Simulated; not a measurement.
# K3ErC2: from a guess to a relaxed structure, part 2 of 3

The task: take a trial cell of K3ErC2 to zero force and stress.

DFT PBE, scalar-relativistic, plane waves, PAW; 4f electrons in the core of a trivalent norm-conserving potential. Earlier steps stand in the parts before.

**3. Final relaxation**

File input.yaml:

```yaml
crystal:
  lattice:
    - [6.81830183, 0.0, 0.0]
    - [-3.40915091, 5.90482259, 0.0]
    - [0.0, 0.0, 3.75360279]
  atoms:
    - { symbol: K, position: [0.5, 0.0, 0.5] }
    - { symbol: K, position: [0.5, 0.5, 0.5] }
    - { symbol: K, position: [0.0, 0.5, 0.5] }
    - { symbol: Er, position: [0.0, 0.0, 0.0] }
    - { symbol: C, position: [0.33333333, 0.66666667, 0.0] }
    - { symbol: C, position: [0.66666667, 0.33333333, 0.0] }
basis:
  ecutwfc: 770
kpoints:
  mp_grid: { grid: [6, 6, 10] }
hamiltonian:
  xc: pbe
  pseudopotentials:
    kind: paw
    paw: { Er: "pseudopotentials/pbe/nc/lanthanide_3plus/Er.nc.paw" }
scf:
  occupations: { method: gaussian, width: 0.1 }
output:
  forces: true
  stress: true
  eigenvalues: true
relax:
  adjacent_minimum: "off"
  f_tol: 0.01
  max_steps: 80
  cell: { stress_tol: 0.05 }
```

On the command line:

```
dft run input.yaml --threads 1 --pin off --max-ram 2560MiB --backend cpu --events-out ev --progress --plain --runs-dir out
```

Log:

```text
Warning: RAYON_NUM_THREADS=1 ignored (pool sized by the plan → 1); use --threads N
Er: read from a norm-conserving record beside PAW files; such a site has no one-centre terms, and under a hybrid no exact exchange with its core (scaled_semilocal), whatever hamiltonian.pseudopotentials.frozen_core_exchange says
Engine: dft, x86_64-unknown-linux-gnu
Pseudopotentials: kind: paw
Pseudopotential: K, paw, valence charge 9, recommended cutoff 420 eV (normal), K.paw
Pseudopotential: Er, nc, valence charge 11, recommended cutoff 761.918815 eV (normal), <dir>
Pseudopotential: C, paw, valence charge 4, recommended cutoff 420 eV (normal), C.paw
Functional definition: PBE
  parameter kappa = 0.804
  parameter beta = 0.06672455060314922
  exchange = pbe_x(kappa = kappa, mu = beta*pi^2/3)
  correlation = pbe_c(beta = beta)
Crystal: 6 atoms, lattice volume = 151.123 Å³
Basis set: ecut = 770 eV, 7313 PW (Γ), exchange–correlation on 128×128×72 points (8 copies of the dense FFT grid, shifted against one another)
Bands: 29, of which v1, the nominal top of the filled ones, is band 23 counted from 1 (22 counted from 0)
Symmetry: 24 space group operations
Space group: P6/mmm (ITA 191), of the structure as read, at distance tolerance 5.3e-5 Å
k-points: 42 of 360
Non-local potential: K, projectors of the file, l = 0: 3, l = 1: 2, l = 2: 2
Non-local potential: Er, projectors of the file, l = 0: 2, l = 1: 2, l = 2: 2, l = 3: 1
Non-local potential: C, projectors of the file, l = 0: 2, l = 1: 2, l = 2: 1
PAW form: soft (Blöchl's): semilocal exchange-correlation on the pseudo side does not see the compensation charge
PAW one-centre angular grid: K, 110 points (default); XC on 64 Gauss nodes
PAW one-centre angular grid: C, 110 points (default); XC on 64 Gauss nodes
Initial density: superposition of atomic densities (chi_scale 0.1, normalization cell, long waves kept (reshape's long-wave potential 0.03 eV rms))
Initial wavefunctions: pseudopotential atomic-orbital guess
Functional: x = pbe(κ = 0.804, μ = 0.2195149727645171), c = pbe(β = 0.06672455060314922)
SCF iter   1: F=—  HF=-6332.873169 eV  |F-HF|=—  |Δ(HF+E_count)|=         —  Δρ=3.67e-2  dr2=1.07e1  ethr=3.10e-3  ⟨swp⟩=7.4  Hψ=5556  notcnv=0
preconditioner: auto → Kerker (q_TF=auto, 2.238 Å⁻¹)  [metal: Δε(μ)=0.010 eV  Ē_g=10.603 eV  σ=0.100 eV  W_gap=0.05  n_scr=32 (ndim 8)  ℏωp=17.1 eV  f_vac=0.000  D(μ)=12.82/eV (n_scr^D=154)]
SCF iter   2: F=—  HF=-6331.726534 eV  |F-HF|=—  |Δ(HF+E_count)|=    1.15e0  Δρ=1.72e-2  dr2=1.85e0  ethr=3.10e-3  ⟨swp⟩=3.0  Hψ=1898  notcnv=0  defer=19
SCF iter   3: F=—  HF=-6331.494242 eV  |F-HF|=—  |Δ(HF+E_count)|=   2.32e-1  Δρ=1.28e-2  dr2=4.69e-1  ethr=3.10e-3  ⟨swp⟩=3.3  Hψ=1902  notcnv=0  defer=21
SCF iter   4: F=—  HF=-6331.503529 eV  |F-HF|=—  |Δ(HF+E_count)|=   9.29e-3  Δρ=8.55e-3  dr2=6.31e-1  ethr=1.02e-3  ⟨swp⟩=3.3  Hψ=1849  notcnv=0  defer=16
SCF iter   5: F=—  HF=-6331.467451 eV  |F-HF|=—  |Δ(HF+E_count)|=   3.61e-2  Δρ=5.38e-3  dr2=2.42e-1  ethr=1.02e-3  ⟨swp⟩=1.4  Hψ=1336  notcnv=0  defer=11
SCF iter   6: F=—  HF=-6331.448859 eV  |F-HF|=—  |Δ(HF+E_count)|=   1.86e-2  Δρ=1.46e-3  dr2=1.81e-2  ethr=5.26e-4  ⟨swp⟩=2.6  Hψ=1434  notcnv=0  defer=11
SCF iter   7: F=—  HF=-6331.447879 eV  |F-HF|=—  |Δ(HF+E_count)|=   9.80e-4  Δρ=1.65e-4  dr2=1.84e-4  ethr=3.94e-5  ⟨swp⟩=1.8  Hψ=1292  notcnv=0  defer=10
SCF iter   8: F=—  HF=-6331.447924 eV  |F-HF|=—  |Δ(HF+E_count)|=   4.48e-5  Δρ=4.51e-5  dr2=8.73e-6  ethr=3.99e-7  ⟨swp⟩=2.1  Hψ=1432  notcnv=0  defer=10
SCF iter   9: F=—  HF=-6331.448035 eV  |F-HF|=—  |Δ(HF+E_count)|=   1.11e-4  Δρ=3.28e-5  dr2=7.37e-6  ethr=1.90e-8  ⟨swp⟩=2.1  Hψ=2053  notcnv=0  defer=10
SCF iter  10: F=—  HF=-6331.448034 eV  |F-HF|=—  |Δ(HF+E_count)|=   3.53e-7  Δρ=9.49e-6  dr2=3.78e-7  ethr=1.60e-8  ⟨swp⟩=1.5  Hψ=1234  notcnv=0  defer=10
SCF iter  11: F=-6331.448034 eV  HF=-6331.448034 eV  |F-HF|=7.84e-9  |Δ(HF+E_count)|=   4.84e-9  Δρ=2.90e-6  dr2=2.32e-8  ethr=2.17e-10  ⟨swp⟩=8.7  Hψ=5060  notcnv=0
SCF 1 converged in 11 iterations: F = -6331.448034 eV  dr2 = 2.32e-8
relax step   1: F+E_penalty+E_count = -6331.44803433 eV  Δ(F+E_penalty+E_count) = +0.000e0 eV  max|allowed force component| = 2.467e-17 eV/Å  Δτ_max = 0.0000 Å  P = +3.496 GPa  Ω = 151.123 Å³  (11 SCF iters, dr2 threshold 1.00e-7 eV, accepted)
Crystal: 6 atoms, lattice volume = 162.157 Å³
Basis set: ecut = 770 eV, 7805 PW (Γ), exchange–correlation on 128×128×72 points (8 copies of the dense FFT grid, shifted against one another)
Initial density: handed on by an earlier stage of this run
Initial wavefunctions: those handed on with the density
iter 1 solved again at ethr=4.35e-4 eV; its pass at ethr=3.10e-3 eV (dr2=2.00e-1 eV) is discarded
SCF iter   1: F=—  HF=-6331.708457 eV  |F-HF|=—  |Δ(HF+E_count)|=         —  Δρ=7.73e-3  dr2=2.03e-1  ethr=4.35e-4  ⟨swp⟩=1.0  Hψ=6670  notcnv=0
preconditioner: auto → Kerker (q_TF=auto, 2.212 Å⁻¹)  [metal: Δε(μ)=0.010 eV  Ē_g=9.622 eV  σ=0.100 eV  W_gap=0.06  n_scr=32 (ndim 8)  ℏωp=16.5 eV  f_vac=0.000  D(μ)=12.61/eV (n_scr^D=142)]
SCF iter   2: F=—  HF=-6331.692491 eV  |F-HF|=—  |Δ(HF+E_count)|=   1.60e-2  Δρ=3.29e-3  dr2=1.56e-2  ethr=4.35e-4  ⟨swp⟩=1.9  Hψ=1273  notcnv=0
SCF iter   3: F=—  HF=-6331.690182 eV  |F-HF|=—  |Δ(HF+E_count)|=   2.31e-3  Δρ=1.17e-3  dr2=4.82e-3  ethr=3.38e-5  ⟨swp⟩=1.2  Hψ=1232  notcnv=0
SCF iter   4: F=—  HF=-6331.689736 eV  |F-HF|=—  |Δ(HF+E_count)|=   4.46e-4  Δρ=4.64e-4  dr2=5.50e-4  ethr=1.05e-5  ⟨swp⟩=2.0  Hψ=1393  notcnv=0
SCF iter   5: F=—  HF=-6331.689783 eV  |F-HF|=—  |Δ(HF+E_count)|=   4.67e-5  Δρ=9.20e-5  dr2=2.46e-5  ethr=1.20e-6  ⟨swp⟩=2.0  Hψ=1534  notcnv=0
SCF iter   6: F=—  HF=-6331.689782 eV  |F-HF|=—  |Δ(HF+E_count)|=   1.10e-6  Δρ=3.11e-5  dr2=1.45e-6  ethr=5.36e-8  ⟨swp⟩=2.0  Hψ=1741  notcnv=0
SCF iter   7: F=-6331.689782 eV  HF=-6331.689782 eV  |F-HF|=2.08e-8  |Δ(HF+E_count)|=   2.59e-7  Δρ=5.84e-6  dr2=9.81e-8  ethr=1.30e-9  ⟨swp⟩=6.8  Hψ=5567  notcnv=0
the search or the solves at the SCF's close seem to have found levels that the self-consistency loop had missed (the run counts 1). By its estimate they hold under 1e-12 electrons; where the run keeps them, the occupations were computed again with them
SCF 2 converged in 7 iterations: F = -6331.689782 eV  dr2 = 9.81e-8
relax step   2: F+E_penalty+E_count = -6331.68978229 eV  Δ(F+E_penalty+E_count) = -2.417e-1 eV  max|allowed force component| = 7.401e-17 eV/Å  Δτ_max = 0.0000 Å  P = +1.125 GPa  Ω = 162.157 Å³  energy of the carried Pulay correction = -1.091e-4 eV  (7 SCF iters, dr2 threshold 6.00e-7 eV, accepted)
Crystal: 6 atoms, lattice volume = 167.234 Å³
Basis set: ecut = 770 eV, 8059 PW (Γ), exchange–correlation on 128×128×72 points (8 copies of the dense FFT grid, shifted against one another)
iter 1 solved again at ethr=1.42e-4 eV; its pass at ethr=3.10e-3 eV (dr2=6.53e-2 eV) is discarded
SCF iter   1: F=—  HF=-6331.808734 eV  |F-HF|=—  |Δ(HF+E_count)|=         —  Δρ=7.12e-3  dr2=6.56e-2  ethr=1.42e-4  ⟨swp⟩=1.3  Hψ=6822  notcnv=0  defer=1
preconditioner: auto → Kerker (q_TF=auto, 2.200 Å⁻¹)  [metal: Δε(μ)=0.003 eV  Ē_g=9.658 eV  σ=0.100 eV  W_gap=0.02  n_scr=32 (ndim 8)  ℏωp=16.2 eV  f_vac=0.000  D(μ)=14.10/eV (n_scr^D=166)]
SCF iter   2: F=—  HF=-6331.800306 eV  |F-HF|=—  |Δ(HF+E_count)|=   8.43e-3  Δρ=2.69e-3  dr2=1.11e-2  ethr=1.42e-4  ⟨swp⟩=1.8  Hψ=1259  notcnv=0
SCF iter   3: F=—  HF=-6331.798730 eV  |F-HF|=—  |Δ(HF+E_count)|=   1.58e-3  Δρ=6.02e-4  dr2=6.23e-4  ethr=2.42e-5  ⟨swp⟩=2.0  Hψ=1399  notcnv=0
SCF iter   4: F=—  HF=-6331.798731 eV  |F-HF|=—  |Δ(HF+E_count)|=   3.29e-7  Δρ=1.97e-4  dr2=2.15e-4  ethr=1.35e-6  ⟨swp⟩=2.0  Hψ=1525  notcnv=0
SCF iter   5: F=—  HF=-6331.798809 eV  |F-HF|=—  |Δ(HF+E_count)|=   7.86e-5  Δρ=7.05e-5  dr2=1.22e-5  ethr=4.67e-7  ⟨swp⟩=2.0  Hψ=1407  notcnv=0
SCF iter   6: F=—  HF=-6331.798809 eV  |F-HF|=—  |Δ(HF+E_count)|=   7.20e-7  Δρ=2.62e-5  dr2=9.02e-7  ethr=2.64e-8  ⟨swp⟩=2.0  Hψ=1542  notcnv=0
SCF iter   7: F=-6331.798809 eV  HF=-6331.798809 eV  |F-HF|=1.30e-8  |Δ(HF+E_count)|=   2.28e-7  Δρ=4.23e-6  dr2=2.33e-8  ethr=1.30e-9  ⟨swp⟩=6.2  Hψ=5132  notcnv=0
SCF 3 converged in 7 iterations: F = -6331.798809 eV  dr2 = 2.33e-8
relax step   3: F+E_penalty+E_count = -6331.79880876 eV  Δ(F+E_penalty+E_count) = -1.090e-1 eV  max|allowed force component| = 1.349e-17 eV/Å  Δτ_max = 0.0000 Å  P = -0.149 GPa  Ω = 167.234 Å³  energy of the carried Pulay correction = -1.567e-4 eV  (7 SCF iters, dr2 threshold 6.00e-7 eV, accepted)
[... from here on, the SCF cycles and remarks between the steps are left out ...]
relax step   4: F+E_penalty+E_count = -6331.90267554 eV  Δ(F+E_penalty+E_count) = -1.039e-1 eV  max|allowed force component| = 9.637e-18 eV/Å  Δτ_max = 0.0000 Å  P = -0.830 GPa  Ω = 166.626 Å³  energy of the carried Pulay correction = -1.511e-4 eV  (7 SCF iters, dr2 threshold 6.00e-7 eV, accepted)
relax step   5: F+E_penalty+E_count = -6332.04823417 eV  Δ(F+E_penalty+E_count) = -1.456e-1 eV  max|allowed force component| = 9.252e-17 eV/Å  Δτ_max = 0.0000 Å  P = -0.973 GPa  Ω = 159.973 Å³  energy of the carried Pulay correction = -8.807e-5 eV  (6 SCF iters, dr2 threshold 6.00e-7 eV, accepted)
relax step   6: F+E_penalty+E_count = -6332.20216419 eV  Δ(F+E_penalty+E_count) = -1.539e-1 eV  max|allowed force component| = 2.899e-16 eV/Å  Δτ_max = 0.0000 Å  P = -0.470 GPa  Ω = 149.309 Å³  energy of the carried Pulay correction = +1.874e-5 eV  (7 SCF iters, dr2 threshold 6.00e-7 eV, accepted)
relax step   7: F+E_penalty+E_count = -6332.28994999 eV  Δ(F+E_penalty+E_count) = -8.779e-2 eV  max|allowed force component| = 2.066e-16 eV/Å  Δτ_max = 0.0000 Å  P = +0.456 GPa  Ω = 138.672 Å³  energy of the carried Pulay correction = +1.331e-4 eV  (6 SCF iters, dr2 threshold 6.00e-7 eV, accepted)
relax step   8: F+E_penalty+E_count = -6332.29812297 eV  Δ(F+E_penalty+E_count) = -8.173e-3 eV  max|allowed force component| = 5.582e-16 eV/Å  Δτ_max = 0.0000 Å  P = -0.051 GPa  Ω = 139.230 Å³  energy of the carried Pulay correction = +1.269e-4 eV  (6 SCF iters, dr2 threshold 6.00e-7 eV, accepted)
relax step   9: F+E_penalty+E_count = -6332.29865404 eV  Δ(F+E_penalty+E_count) = -5.311e-4 eV  max|allowed force component| = 3.855e-16 eV/Å  Δτ_max = 0.0000 Å  P = +0.014 GPa  Ω = 139.306 Å³  energy of the carried Pulay correction = +1.261e-4 eV  (6 SCF iters, dr2 threshold 1.38e-7 eV, accepted)
relax step  10: F+E_penalty+E_count = -6332.33847627 eV  Δ(F+E_penalty+E_count) = -3.982e-2 eV  max|allowed force component| = 2.282e-16 eV/Å  Δτ_max = 0.0000 Å  P = +0.278 GPa  Ω = 139.306 Å³  stress off target by 7.32e-1 GPa  SCF on the basis re-selected at this cell (its energy is not comparable with the rows above)  (7 SCF iters)
relax step  11: F+E_penalty+E_count = -6332.34218973 eV  Δ(F+E_penalty+E_count) = -3.713e-3 eV  max|allowed force component| = 2.961e-16 eV/Å  Δτ_max = 0.0000 Å  P = +0.016 GPa  Ω = 139.860 Å³  energy of the carried Pulay correction = -7.887e-6 eV  (6 SCF iters, dr2 threshold 6.00e-7 eV, accepted)
relax step  12: F+E_penalty+E_count = -6332.34221095 eV  Δ(F+E_penalty+E_count) = -2.122e-5 eV  max|allowed force component| = 2.961e-16 eV/Å  Δτ_max = 0.0000 Å  P = +0.003 GPa  Ω = 139.854 Å³  energy of the carried Pulay correction = -7.987e-6 eV  (6 SCF iters, dr2 threshold 6.89e-9 eV, accepted)
Basis set: ecut = 770 eV, 6713 PW (Γ), exchange–correlation on 108×108×96 points (8 copies of the dense FFT grid, shifted against one another)
iter 1 solved again at ethr=2.18e-7 eV; its pass at ethr=3.10e-3 eV (dr2=1.00e-4 eV) is discarded
SCF iter   1: F=—  HF=-6332.342202 eV  |F-HF|=—  |Δ(HF+E_count)|=         —  Δρ=5.35e-6  dr2=3.15e-9  ethr=2.18e-7  ⟨swp⟩=3.2  Hψ=9550  notcnv=0
eigensolver tolerance schedule: the retry pair's looser diagonalisation over-reported the residual by 31784.05 of it (diagonalisation noise at an unbounded share of the residual, at the tolerance the schedule requests for it); recorded, not acted on — ethr = c·dr2/N_el stays at c = 1.0e-1
preconditioner: auto → Kerker (q_TF=auto, 2.267 Å⁻¹)  [metal: Δε(μ)=0.007 eV  Ē_g=10.984 eV  σ=0.100 eV  W_gap=0.04  n_scr=26 (ndim 8)  ℏωp=17.8 eV  f_vac=0.000  D(μ)=7.35/eV (n_scr^D=70)]
SCF iter   2: F=—  HF=-6332.342224 eV  |F-HF|=—  |Δ(HF+E_count)|=   2.18e-5  Δρ=2.76e-6  dr2=7.20e-10  ethr=6.85e-12  ⟨swp⟩=3.6  Hψ=2663  notcnv=0
SCF iter   3: F=—  HF=-6332.342224 eV  |F-HF|=—  |Δ(HF+E_count)|=   7.42e-9  Δρ=5.49e-7  dr2=1.06e-10  ethr=1.56e-12  ⟨swp⟩=2.0  Hψ=2187  notcnv=0
iter 4 did not close the SCF: its close was put off for the readings that it lacked (scf_convergence_deferred on its scf_iter line)
SCF iter   4: F=-6332.342224 eV  HF=-6332.342224 eV  |F-HF|=3.64e-12  |Δ(HF+E_count)|=  2.63e-10  Δρ=8.04e-8  dr2=1.18e-11  ethr=1.00e-12  ⟨swp⟩=1.1  Hψ=1223  notcnv=0
iter 5 did not close the SCF: its close was put off for the readings that it lacked (scf_convergence_deferred on its scf_iter line)
SCF iter   5: F=-6332.342224 eV  HF=-6332.342224 eV  |F-HF|=3.64e-12  |Δ(HF+E_count)|=  1.82e-12  Δρ=2.40e-8  dr2=1.84e-12  ethr=1.00e-12  ⟨swp⟩=1.0  Hψ=1218  notcnv=0
iter 6 did not close the SCF: its close was put off for the readings that it lacked (scf_convergence_deferred on its scf_iter line)
SCF iter   6: F=-6332.342224 eV  HF=-6332.342224 eV  |F-HF|=2.73e-12  |Δ(HF+E_count)|=  1.82e-12  Δρ=6.97e-9  dr2=5.70e-14  ethr=1.00e-12  ⟨swp⟩=1.0  Hψ=1218  notcnv=0
iter 7 did not close the SCF: its close was put off for the readings that it lacked (scf_convergence_deferred on its scf_iter line)
SCF iter   7: F=-6332.342224 eV  HF=-6332.342224 eV  |F-HF|=9.09e-13  |Δ(HF+E_count)|=  9.09e-13  Δρ=2.09e-9  dr2=7.13e-15  ethr=1.00e-12  ⟨swp⟩=1.0  Hψ=1218  notcnv=0
SCF iter   8: F=-6332.342224 eV  HF=-6332.342224 eV  |F-HF|=9.09e-13  |Δ(HF+E_count)|=  2.73e-12  Δρ=6.00e-10  dr2=6.95e-16  ethr=1.00e-12  ⟨swp⟩=1.1  Hψ=2667  notcnv=0
SCF 13 converged in 8 iterations: F = -6332.342224 eV  dr2 = 6.95e-16
relax step  13: F+E_penalty+E_count = -6332.34222426 eV  Δ(F+E_penalty+E_count) = -1.331e-5 eV  max|allowed force component| = 3.269e-16 eV/Å  Δτ_max = 0.0000 Å  P = +0.003 GPa  Ω = 139.854 Å³  stress off target by 3.86e-3 GPa  SCF on the basis re-selected at this cell (its energy is not comparable with the rows above)  (8 SCF iters)
basis re-selected at this cell: Δ(F+E_penalty+E_count) = -1.331e-5 eV, ΔP = +0.000 GPa vs the last step (what re-selecting the basis moved, of the pressure what is left beyond the Pulay correction that the steps carried, after the strain that the cell walked since its last selection, with what the two solves' SCF thresholds leave and, on support functions, any second-order correction that the steps lacked; it is no measure of the basis error at this ecutwfc). The dense FFT grid was sized anew with the basis: this SCF ran on 54×54×48 points, the steps before it on 54×54×45, so part of this shift can come from that change (see relax.cell in the input reference). This SCF's stress stands 3.86e-3 GPa from its target on what of the cell is left free (relax.cell.stress_tol is 5.00e-2 GPa) and its largest allowed force component is 3.27e-16 eV/Å (relax.f_tol is 1.00e-2 eV/Å): within both
SCF converged after 8 iterations
Free energy (F): -6332.342224 eV
Harris-Foulkes:  -6332.342224 eV  (|F-HF|=9.09e-13)
Internal energy: -6332.305481 eV  (E = F + TS)
E sigma→0 (E₀):  -6332.323852 eV
Entropy (-TS):   -0.036744 eV (-6.124 meV/atom)
Fermi energy:    6.922324 eV
--- Per-component energies (eV) ---
  E_band       = -433.773128
  E_kinetic    = 1220.371413
  E_local      = -2368.811088  (includes V_loc(G=0)·N_el)
  E_nonlocal   = 88.935159
  E_hartree    = 767.238593
  E_xc         = -807.790470
  E_vxc        = -811.620688  (∫ρ·V_xc dr)
  E_paw        = -2541.681450  (= ΣΔE_a)
  E_vpaw       = -97.125110  (= ΣTr[D̂ρ^β])
  E_aug_tail   = -0.000000  (compensation charges beyond the density's cutoff)
  E_ewald      = -2690.567638
  E_smearing   = -0.036744  (= −TS)
  E_closure    = 0.000000  (closes the sum)
  Σ components = -6332.342224   (vs F -6332.342224, Δ=0.00e0)
--- Forces (eV/Å), atoms counted from 1 ---
  atom   1  K     -0.00000000     0.00000000     0.00000000
  atom   2  K     -0.00000000    -0.00000000     0.00000000
  atom   3  K      0.00000000     0.00000000     0.00000000
  atom   4  Er    -0.00000000    -0.00000000     0.00000000
  atom   5  C      0.00000000    -0.00000000    -0.00000000
  atom   6  C     -0.00000000     0.00000000     0.00000000
  max |Σ_I F_I| component: 7.40e-17 eV/Å
--- Stress (GPa, compression-positive) ---
        0.003862       0.000000       0.000000
        0.000000       0.003862       0.000000
        0.000000      -0.000000       0.001977
  P = ⅓ Tr σ = 0.0032 GPa (0.032 kbar)
--- Band table (eV; the first three rows and the last of 42) ---
  k-point 0: bands = ["-45.3784", "-24.5336", "-23.9643", "-23.9643", "-19.1243", "-19.0473", "-19.0473", "-9.5469", "-8.5233", "-8.5233", "-7.7893", "-7.2255", "-7.2255", "-7.0174", "-6.7282", "-6.7282", "-1.8708", "-0.3607", "4.8696", "5.2721", "5.2721", "6.2420", "6.8881", "7.4790", "7.4790", "7.9930", "7.9930", "9.1536", "9.7591"]
  k-point 1: bands = ["-45.3784", "-24.5335", "-23.9642", "-23.9642", "-19.1247", "-19.0472", "-19.0472", "-9.5455", "-8.5234", "-8.5234", "-7.8017", "-7.2283", "-7.2283", "-7.0173", "-6.7282", "-6.7282", "-1.8250", "-0.3864", "4.9390", "5.3099", "5.3099", "6.3445", "6.7560", "7.4092", "7.4092", "8.0512", "8.0512", "9.1943", "9.8286"]
  k-point 2: bands = ["-45.3784", "-24.5333", "-23.9640", "-23.9640", "-19.1257", "-19.0470", "-19.0470", "-9.5417", "-8.5238", "-8.5238", "-7.8336", "-7.2355", "-7.2355", "-7.0172", "-6.7281", "-6.7281", "-1.7026", "-0.4520", "5.1200", "5.4122", "5.4122", "6.4806", "6.6281", "7.2721", "7.2721", "8.1553", "8.1553", "9.2696", "9.9282"]
  k-point 41: bands = ["-45.3783", "-24.2590", "-24.2590", "-23.9668", "-19.1296", "-19.0479", "-19.0479", "-8.5209", "-8.5209", "-8.2320", "-7.5896", "-7.5896", "-7.5048", "-7.5048", "-7.2602", "-7.1132", "-0.9614", "-0.9614", "4.5834", "6.2230", "6.2230", "6.6101", "6.6101", "7.6218", "8.2025", "8.2025", "8.2345", "8.3496", "9.4812"]
--- Relaxed structure (11 steps of the walk, 11 accepted, 2 SCFs on fresh bases) ---
  F+E_penalty+E_count = -6332.34222426 eV   max|allowed force component| = 3.269e-16 eV/Å   (the final SCF, on the basis selected at the relaxed cell)
  cell:  # Å, volume = 139.8535 Å³
    - [5.6881791918002165, -2.4082770578973276e-9, -8.756641204713631e-27]
    - [-2.8440895938144792, 4.926107682581163, 1.7911626574669737e-17]
    - [1.8661549474872803e-34, 1.1386139111193375e-17, 4.991099798081296]
  atoms:
    - { symbol: K, position: [0.5, -9.19145193356049e-27, 0.5000000000000001] }
    - { symbol: K, position: [0.5, 0.5000000000000001, 0.5000000000000001] }
    - { symbol: K, position: [-5.778466407610508e-19, 0.5, 0.5000000000000001] }
    - { symbol: Er, position: [6.143307226664601e-35, -4.484730285333836e-35, 7.127097288699354e-37] }
    - { symbol: C, position: [0.3333333333333333, 0.6666666666666667, 1.1555579666323415e-33] }
    - { symbol: C, position: [0.6666666666666666, 0.3333333333333333, -1.1555579666323415e-33] }
```

It took 11 min on 1 thread of Intel Xeon at 2.50GHz (Skylake/Cascade Lake), shared host; peak memory 0.73 GiB.

The steps of the relaxation:

```
step  E - E(step 1) (eV/cell)  largest force component (eV/Å)  pressure (GPa)  volume (Å³)
   1                   0.0000                          0.0000            3.50       151.12
   2                  -0.2417                          0.0000            1.12       162.16
   3                  -0.3508                          0.0000           -0.15       167.23
   4                  -0.4546                          0.0000           -0.83       166.63
   5                  -0.6002                          0.0000           -0.97       159.97
   6                  -0.7541                          0.0000           -0.47       149.31
   7                  -0.8419                          0.0000            0.46       138.67
   8                  -0.8501                          0.0000           -0.05       139.23
   9                  -0.8506                          0.0000            0.01       139.31
  10                  -0.8904                          0.0000            0.28       139.31
  11                  -0.8942                          0.0000            0.02       139.86
  12                  -0.8942                          0.0000            0.00       139.85
  13                  -0.8942                          0.0000            0.00       139.85
```

Step 1 is the start. Steps 10, 13 each repeat the geometry before them on a plane-wave basis chosen anew, so the energy can jump there without any move.

|  | before | after | change |
| --- | --- | --- | --- |
| a (Å) | 6.818 | 5.688 | -16.6 % |
| b (Å) | 6.818 | 5.688 | -16.6 % |
| c (Å) | 3.754 | 4.991 | +33.0 % |
| volume (Å³/atom) | 25.19 | 23.31 | -7.5 % |
| shortest distance (Å) | 2.720 | 2.844 | +4.6 % |
| space group (0.01 Å) | P6/mmm | P6/mmm | same |

The run keeps the 24 symmetry operations of the start, so it could not have lowered the symmetry.

[end of part 2 of 3]
